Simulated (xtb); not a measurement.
**C2H4BClO (SMILES B/C(Cl)=C/O): GFN2-xTB**

We compute a structure relaxation of C2H4BClO. 

The results are computed with xtb 6.7.1.

7 further runs of the same task are left out: 7 set aside as unsound or not needed.

## Step 1: Starting point

C2H4BClO: 9 atoms, total charge 0, spin state singlet. SMILES: `B/C(Cl)=C/O`. All atoms were displaced at random from a relaxed shape. The run starts from this shape.

Bond lengths: B1–C2 1.533 Å, C2–Cl3 1.722 Å, C2–C4 1.295 Å, C4–O5 1.427 Å, B1–H6 1.194 Å, B1–H7 1.234 Å, C4–H8 1.003 Å, O5–H9 0.864 Å. Angles: B1–C2–Cl3 114.9°, B1–C2–C4 123.4°, Cl3–C2–C4 121.1°, C2–C4–O5 120.5°, C2–B1–H6 126.9°, C2–B1–H7 113.4°, C2–C4–H8 125.6°, O5–C4–H8 113.9°, C4–O5–H9 106.9°, H6–B1–H7 118.2°.

## Step 2: A structure relaxation at GFN2-xTB

The input, input.xyz:

```xyz
9

B     -1.43169     0.47467     0.54670
C     -0.19458     0.06971    -0.26329
Cl    -0.19472     0.60058    -1.90143
C      0.85770    -0.47090     0.26461
O      2.06039    -0.60457    -0.49169
H     -2.45095     0.92724     0.11998
H     -1.42411     0.04069     1.70155
H      0.93292    -0.80042     1.20853
H      1.87968    -0.35074    -1.29794
```

The run is started by

```console
$ xtb input.xyz --chrg 0 --opt lax --parallel 1 > xtb.out
```

The program printed:

```text
* xtb version 6.7.1
[...]
          :  # basis functions                  30          :
[...]
          :  # electrons                        28          :
[...]
          :  Hamiltonian                  GFN2-xTB          :
[...]
          :  net charge                          0          :
          :  unpaired electrons                  0          :
[...]
   *** convergence criteria satisfied after 14 iterations ***
[...]
   *** GEOMETRY OPTIMIZATION CONVERGED AFTER 8 ITERATIONS ***
[...]
   *** convergence criteria satisfied after 3 iterations ***
[...]
         ::                     SUMMARY                     ::
         :::::::::::::::::::::::::::::::::::::::::::::::::::::
         :: total energy             -16.143049359242 Eh    ::
         :: gradient norm              0.000848759546 Eh/a0 ::
         :: HOMO-LUMO gap              2.991950300115 eV    ::
         ::.................................................::
         :: SCC energy               -16.279290435535 Eh    ::
         :: -> isotropic ES            0.038340167631 Eh    ::
         :: -> anisotropic ES          0.002300501632 Eh    ::
         :: -> anisotropic XC         -0.000930592660 Eh    ::
         :: -> dispersion             -0.005105797756 Eh    ::
         :: repulsion energy           0.136241076293 Eh    ::
         :: add. restraining           0.000000000000 Eh    ::
         :: total charge              -0.000000000000 e     ::
         :::::::::::::::::::::::::::::::::::::::::::::::::::::
[...]
        14        2.0000           -0.3966363             -10.7930 (HOMO)
        15                         -0.2866842              -7.8011 (LUMO)
[...]
     #   Z          covCN         q      C6AA      α(0)
     1   5 B        2.795     0.214    18.075     7.106
     2   6 C        2.774    -0.038    28.923     8.808
     3  17 Cl       0.967    -0.221   106.138    15.761
     4   6 C        2.834     0.115    25.467     8.270
     5   8 O        1.658    -0.327    19.481     5.958
     6   1 H        0.940    -0.073     4.701     3.390
     7   1 H        0.940    -0.087     5.108     3.534
     8   1 H        0.926     0.082     1.959     2.189
     9   1 H        0.804     0.334     0.627     1.243
[...]
     #   Z sym  total        # sym  WBO       # sym  WBO       # sym  WBO
 ---------------------------------------------------------------------------
     1   5 B    3.269 --     2 C    1.140     6 H    0.984     7 H    0.974
     2   6 C    3.847 --     4 C    1.648     1 B    1.140     3 Cl   0.925
                             5 O    0.123
     3  17 Cl   1.068 --     2 C    0.925
     4   6 C    3.942 --     2 C    1.648     5 O    1.195     8 H    0.948
     5   8 O    2.252 --     4 C    1.195     9 H    0.844     2 C    0.123
     6   1 H    0.995 --     1 B    0.984
     7   1 H    0.993 --     1 B    0.974
     8   1 H    0.993 --     4 C    0.948
     9   1 H    0.888 --     5 O    0.844
 ---------------------------------------------------------------------------
[...]
molecular dipole:
                 x           y           z       tot (Debye)
 q only:        0.339      -0.265       0.430
   full:        0.178      -0.108       0.120       0.610
molecular quadrupole (traceless):
[...]
          | TOTAL ENERGY              -16.143049359242 Eh   |
          | GRADIENT NORM               0.000848759546 Eh/α |
          | HOMO-LUMO GAP               2.991950300115 eV   |
           -------------------------------------------------
[...]
```

Standard error:

```text
normal termination of xtb
```

It also wrote xtbopt.xyz:

```text
9
 energy: -16.143049359242 gnorm: 0.000848759546 xtb: 6.7.1
B           -1.47626706609119        0.39530053855530        0.58847270946537
C           -0.22118216987053        0.14128957839577       -0.22710946473681
Cl          -0.14085227564745        0.62184951228209       -1.93338438410011
C            0.90708125673763       -0.44479745872018        0.22983763755136
O            2.00921000434589       -0.67373922696156       -0.46618429462712
H           -2.40615720801830        0.91318780661624        0.11065186587333
H           -1.48000629246248        0.05703273794273        1.70540902669864
H            0.97194421402784       -0.77702824673437        1.25627264739671
H            1.87086953697859       -0.34683524137603       -1.37694574352138
```

Run time: 0.11 s. Hardware: 1 thread of Intel Xeon at 2.50GHz (Skylake/Cascade Lake), shared host.

The path in brief:

```csv
step,energy from the first frame kept (eV)
0,0.0000
1,-0.7327
2,-0.8170
3,-0.8555
4,-0.8635
5,-0.8662
6,-0.8670
7,-0.8672
```

After the run. Bond lengths: B1–C2 1.518 Å, C2–Cl3 1.774 Å, C2–C4 1.351 Å, C4–O5 1.323 Å, B1–H6 1.167 Å, B1–H7 1.167 Å, C4–H8 1.081 Å, O5–H9 0.977 Å. Angles: B1–C2–Cl3 120.6°, B1–C2–C4 125.5°, Cl3–C2–C4 113.9°, C2–C4–O5 126.3°, C2–B1–H6 120.9°, C2–B1–H7 117.9°, C2–C4–H8 120.3°, O5–C4–H8 113.3°, C4–O5–H9 108.3°, H6–B1–H7 121.2°.

## Step 3: Outcome

Level: GFN2-xTB.

| quantity | value |
| --- | --- |
| total energy at the end | -16.14305 Eh |
| dipole moment | 0.61 D |
| HOMO energy | -10.79 eV |
| LUMO energy | -7.80 eV |
| HOMO–LUMO gap | 2.99 eV |
| dispersion energy | -13.41 kJ/mol |
| mean polarisability (D4 model) | 56.3 bohr³ |

At the final geometry: Bond lengths: B1–C2 1.518 Å, C2–Cl3 1.774 Å, C2–C4 1.351 Å, C4–O5 1.323 Å, B1–H6 1.167 Å, B1–H7 1.167 Å, C4–H8 1.081 Å, O5–H9 0.977 Å. Angles: B1–C2–Cl3 120.6°, B1–C2–C4 125.5°, Cl3–C2–C4 113.9°, C2–C4–O5 126.3°, C2–B1–H6 120.9°, C2–B1–H7 117.9°, C2–C4–H8 120.3°, O5–C4–H8 113.3°, C4–O5–H9 108.3°, H6–B1–H7 121.2°. The optimisation took 8 steps and changed the energy by -0.867 eV. Mulliken charges run from -0.33 on O5 to +0.33 on H9.
